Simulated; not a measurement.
**C2H6O2Si: geometry optimisation**

Aim: relax C2H6O2Si at this level.

The runs use an electronic-structure code; RKS CAM-B3LYP-D4/def2-SVP.

### 1 The starting structure

SMILES `C[SiH2]C(=O)O`, 11 atoms, charge 0, spin multiplicity 1.

Atoms are counted from 1 here; the program's logs count them from 0.

Bond lengths: C1–Si2 1.879 Å, C1–H6 1.108 Å, C1–H7 1.108 Å, C1–H8 1.108 Å, Si2–C3 1.942 Å, Si2–H9 1.505 Å, Si2–H10 1.505 Å, C3–O4 1.219 Å, C3–O5 1.358 Å, O5–H11 0.988 Å. Angles: Si2–C1–H6 110.0°, Si2–C1–H7 110.0°, Si2–C1–H8 111.6°, H6–C1–H7 107.7°, H6–C1–H8 108.7°, H7–C1–H8 108.8°, C1–Si2–C3 106.4°, C1–Si2–H9 112.5°, C1–Si2–H10 112.5°, C3–Si2–H9 108.4°, C3–Si2–H10 108.3°, H9–Si2–H10 108.4°, Si2–C3–O4 123.5°, Si2–C3–O5 113.8°, O4–C3–O5 122.7°, C3–O5–H11 105.8°.

As a file:

```
C    -1.12030    1.28807    0.38395
Si    0.52903    0.39357    0.49358
C     0.37411   -1.18452   -0.62790
O    -0.63703   -1.47543   -1.24280
O     1.49968   -1.94357   -0.66614
H    -1.93448    0.62714    0.74127
H    -1.33872    1.55048   -0.67005
H    -1.12307    2.21575    0.99003
H     1.67331    1.22848   -0.01587
H     0.85176   -0.05222    1.89453
H     1.29102   -2.70456   -1.26000
```

### 2 Relaxation

input.yaml

```yaml
crystal:
  periodic: [false, false, false]
  atoms:
    - { symbol: C, position_ang: [-1.120296, 1.288072, 0.383953] }
    - { symbol: Si, position_ang: [0.529026, 0.393572, 0.493582] }
    - { symbol: C, position_ang: [0.374111, -1.184518, -0.627904] }
    - { symbol: O, position_ang: [-0.637026, -1.475427, -1.242798] }
    - { symbol: O, position_ang: [1.499681, -1.943569, -0.666142] }
    - { symbol: H, position_ang: [-1.934484, 0.627138, 0.741266] }
    - { symbol: H, position_ang: [-1.338723, 1.550482, -0.670047] }
    - { symbol: H, position_ang: [-1.12307, 2.215752, 0.990035] }
    - { symbol: H, position_ang: [1.673305, 1.22848, -0.015871] }
    - { symbol: H, position_ang: [0.851758, -0.052219, 1.894526] }
    - { symbol: H, position_ang: [1.291018, -2.704562, -1.26] }
basis:
  gaussian: { orbitals: def2-SVP }
hamiltonian:
  xc: { name: CAM-B3LYP }
  dispersion: d4
output:
  forces: true
relax:
  f_tol: 0.003
  max_steps: 120
```

Started as:

```sh
dft run input.yaml --threads 1 --pin off --max-ram 2560MiB --backend cpu --events-out ev --progress --plain --runs-dir out
```

Standard output:

```text
Warning: RAYON_NUM_THREADS=1 ignored (pool sized by the plan → 1); use --threads N
The last accepted step is kept in <dir> (removed where the run ends without a failure and the disk answers)
Engine: dft, aarch64-unknown-linux-gnu
Functional definition: CAM-B3LYP
  parameter alpha = 0.19
  parameter beta = 0.46
  parameter omega = 0.33/bohr
  parameter ac = 0.81
  exchange = (1 - alpha - beta)*b88_x + beta*b88_x_sr(omega) + alpha*exact_x + beta*exact_x_lr(omega)
  correlation = (1 - ac)*vwn5_c + ac*lyp_c
1114 factors; integrals over basis functions are off by at most 3.4e-4 eV
368 factors; integrals over basis functions are off by at most 9.4e-7 eV
mean field evaluation 1: about -14127.5585 eV, gradient 5.9e1 eV
mean field evaluation 2: about -14124.1038 eV, gradient 7.4e1 eV
mean field evaluation 4: about -14134.1809 eV, gradient 3.4e0 eV
mean field evaluation 8: about -14134.2176 eV, gradient 6.0e-2 eV
mean field evaluation 16: about -14134.2176 eV, gradient 1.2e-5 eV
mean field -14134.21758857 eV, -519.4229158633 hartree, gradient 1.2e-5 eV, S^2 0.000000; 0 other end points of the search recorded, 0 dependent functions left out
the calculation of the forces begins
reference -14134.21770782 eV, -519.4229202456 hartree; 24, 24 occupied and 80, 80 virtual orbitals, 1114 factors
relax step   1: F+E_penalty+E_count = -14134.39364432 eV  Δ(F+E_penalty+E_count) = +0.000e0 eV  max|allowed force component| = 1.261e0 eV/Å  Δτ_max = 0.0000 Å  (27 SCF iters, accepted)
these checks for a lower state are left out or cut short: starts, cluster_reference, orbital_swaps, neighbouring_geometries, increment
1114 factors; integrals over basis functions are off by at most 3.2e-4 eV
368 factors; integrals over basis functions are off by at most 9.1e-7 eV
mean field -14134.24990883 eV, -519.4241036108 hartree, gradient 4.9e-5 eV, S^2 0.000000; 0 other end points of the search recorded, 0 dependent functions left out
the calculation of the forces begins
reference -14134.25002780 eV, -519.4241079830 hartree; 24, 24 occupied and 80, 80 virtual orbitals, 1114 factors
relax step   2: F+E_penalty+E_count = -14134.42654765 eV  Δ(F+E_penalty+E_count) = -3.290e-2 eV  max|allowed force component| = 2.969e-1 eV/Å  Δτ_max = 0.0226 Å  (29 SCF iters, accepted)
these checks for a lower state are left out or cut short: starts, cluster_reference, orbital_swaps, neighbouring_geometries, increment
1114 factors; integrals over basis functions are off by at most 3.2e-4 eV
368 factors; integrals over basis functions are off by at most 9.0e-7 eV
mean field -14134.25194459 eV, -519.4241784235 hartree, gradient 4.6e-5 eV, S^2 0.000000; 0 other end points of the search recorded, 0 dependent functions left out
the calculation of the forces begins
reference -14134.25206334 eV, -519.4241827876 hartree; 24, 24 occupied and 80, 80 virtual orbitals, 1114 factors
relax step   3: F+E_penalty+E_count = -14134.42880905 eV  Δ(F+E_penalty+E_count) = -2.261e-3 eV  max|allowed force component| = 6.941e-2 eV/Å  Δτ_max = 0.0076 Å  (30 SCF iters, accepted)
these checks for a lower state are left out or cut short: starts, cluster_reference, orbital_swaps, neighbouring_geometries, increment
1114 factors; integrals over basis functions are off by at most 3.2e-4 eV
368 factors; integrals over basis functions are off by at most 9.0e-7 eV
mean field evaluation 32: about -14134.2520 eV, gradient 1.0e-5 eV
mean field -14134.25200576 eV, -519.4241806714 hartree, gradient 1.0e-5 eV, S^2 0.000000; 0 other end points of the search recorded, 0 dependent functions left out
the calculation of the forces begins
reference -14134.25212452 eV, -519.4241850358 hartree; 24, 24 occupied and 80, 80 virtual orbitals, 1114 factors
relax step   4: F+E_penalty+E_count = -14134.42888831 eV  Δ(F+E_penalty+E_count) = -7.926e-5 eV  max|allowed force component| = 3.519e-2 eV/Å  Δτ_max = 0.0043 Å  (27 SCF iters, accepted)
these checks for a lower state are left out or cut short: starts, cluster_reference, orbital_swaps, neighbouring_geometries, increment
1114 factors; integrals over basis functions are off by at most 3.2e-4 eV
368 factors; integrals over basis functions are off by at most 9.0e-7 eV
mean field -14134.25208946 eV, -519.4241837473 hartree, gradient 2.7e-5 eV, S^2 0.000000; 0 other end points of the search recorded, 0 dependent functions left out
the calculation of the forces begins
reference -14134.25220822 eV, -519.4241881119 hartree; 24, 24 occupied and 80, 80 virtual orbitals, 1114 factors
relax step   5: F+E_penalty+E_count = -14134.42896766 eV  Δ(F+E_penalty+E_count) = -7.935e-5 eV  max|allowed force component| = 7.443e-3 eV/Å  Δτ_max = 0.0024 Å  (26 SCF iters, accepted)
these checks for a lower state are left out or cut short: starts, cluster_reference, orbital_swaps, neighbouring_geometries, increment
1114 factors; integrals over basis functions are off by at most 3.2e-4 eV
368 factors; integrals over basis functions are off by at most 9.0e-7 eV
mean field -14134.25210981 eV, -519.4241844955 hartree, gradient 2.2e-5 eV, S^2 0.000000; 0 other end points of the search recorded, 0 dependent functions left out
the calculation of the forces begins
reference -14134.25222858 eV, -519.4241888599 hartree; 24, 24 occupied and 80, 80 virtual orbitals, 1114 factors
relax step   6: F+E_penalty+E_count = -14134.42897985 eV  Δ(F+E_penalty+E_count) = -1.219e-5 eV  max|allowed force component| = 6.995e-3 eV/Å  Δτ_max = 0.0013 Å  (23 SCF iters, accepted)
these checks for a lower state are left out or cut short: starts, cluster_reference, orbital_swaps, neighbouring_geometries, increment
1114 factors; integrals over basis functions are off by at most 3.2e-4 eV
368 factors; integrals over basis functions are off by at most 9.0e-7 eV
mean field -14134.25211403 eV, -519.4241846504 hartree, gradient 4.4e-5 eV, S^2 0.000000; 0 other end points of the search recorded, 0 dependent functions left out
the calculation of the forces begins
reference -14134.25223279 eV, -519.4241890146 hartree; 24, 24 occupied and 80, 80 virtual orbitals, 1114 factors
relax step   7: F+E_penalty+E_count = -14134.42898544 eV  Δ(F+E_penalty+E_count) = -5.595e-6 eV  max|allowed force component| = 1.763e-3 eV/Å  Δτ_max = 0.0022 Å  (23 SCF iters, accepted)
1114 factors; integrals over basis functions are off by at most 3.2e-4 eV
368 factors; integrals over basis functions are off by at most 9.0e-7 eV
mean field -14134.25211403 eV, -519.4241846504 hartree, gradient 4.4e-5 eV, S^2 0.000000; 1 other end points of the search recorded, 0 dependent functions left out
the calculation of the forces begins
reference -14134.25223279 eV, -519.4241890146 hartree; 24, 24 occupied and 80, 80 virtual orbitals, 1114 factors
Total energy: -14134.42910420 eV, -519.4306889192 hartree
Atom 0 at    -1.112793     1.282183     0.383244 Å, force     0.000765     0.000765    -0.001090 eV/Å
Atom 1 at     0.523651     0.392266     0.488127 Å, force    -0.000501    -0.000117     0.000168 eV/Å
Atom 2 at     0.372200    -1.174757    -0.620753 Å, force     0.000712     0.001763     0.000257 eV/Å
Atom 3 at    -0.623196    -1.467998    -1.231254 Å, force    -0.000132    -0.001254    -0.000264 eV/Å
Atom 4 at     1.482371    -1.929795    -0.660805 Å, force    -0.000768    -0.001455     0.000322 eV/Å
Atom 5 at    -1.923103     0.624366     0.729831 Å, force    -0.000507    -0.000553     0.000443 eV/Å
Atom 6 at    -1.328628     1.554152    -0.660320 Å, force     0.000258     0.000195     0.000740 eV/Å
Atom 7 at    -1.119149     2.197732     0.992727 Å, force    -0.000254     0.000008     0.000108 eV/Å
Atom 8 at     1.656242     1.209136    -0.026026 Å, force    -0.000073    -0.000060    -0.000262 eV/Å
Atom 9 at     0.845952    -0.056634     1.869837 Å, force     0.000041     0.000335     0.000256 eV/Å
Atom 10 at     1.291754    -2.687451    -1.244007 Å, force     0.000459     0.000373    -0.000678 eV/Å
Dipole moment:     0.112530     0.080459     0.099597 e Å
```

Run time: 39 s. Hardware: 1 thread of Arm Neoverse V1, shared host; peak memory 0.26 GiB.

The steps of the relaxation:

| step | energy from step 1 (eV) | largest force component (eV/Å) |
| --- | --- | --- |
| 1 | 0.0000 | 1.2610 |
| 2 | -0.0329 | 0.2969 |
| 3 | -0.0352 | 0.0694 |
| 4 | -0.0352 | 0.0352 |
| 5 | -0.0353 | 0.0074 |
| 6 | -0.0353 | 0.0070 |
| 7 | -0.0353 | 0.0018 |

Bonds that changed most:

| bond | before (Å) | after (Å) | change (Å) |
| --- | --- | --- | --- |
| Si2–H9 | 1.505 | 1.488 | -0.017 |
| Si2–H10 | 1.505 | 1.488 | -0.017 |
| Si2–C3 | 1.942 | 1.926 | -0.017 |
| C3–O5 | 1.358 | 1.343 | -0.015 |
| C3–O4 | 1.219 | 1.204 | -0.015 |
| C1–Si2 | 1.879 | 1.866 | -0.014 |
| O5–H11 | 0.988 | 0.975 | -0.013 |
| C1–H8 | 1.108 | 1.100 | -0.008 |

### 3 Summary of results

| quantity | value |
| --- | --- |
| energy gained | 0.0353 eV |
| root mean square move | 0.019 Å |
| dipole moment | 0.82 D |

In words: Bond lengths: C1–Si2 1.866 Å, C1–H6 1.100 Å, C1–H7 1.100 Å, C1–H8 1.100 Å, Si2–C3 1.926 Å, Si2–H9 1.488 Å, Si2–H10 1.488 Å, C3–O4 1.204 Å, C3–O5 1.343 Å, O5–H11 0.975 Å. Angles: Si2–C1–H6 110.1°, Si2–C1–H7 110.1°, Si2–C1–H8 111.8°, H6–C1–H7 107.6°, H6–C1–H8 108.6°, H7–C1–H8 108.6°, C1–Si2–C3 106.7°, C1–Si2–H9 112.7°, C1–Si2–H10 112.7°, C3–Si2–H9 107.9°, C3–Si2–H10 107.8°, H9–Si2–H10 108.8°, Si2–C3–O4 123.7°, Si2–C3–O5 114.2°, O4–C3–O5 122.1°, C3–O5–H11 107.0°. No frequencies were computed here.
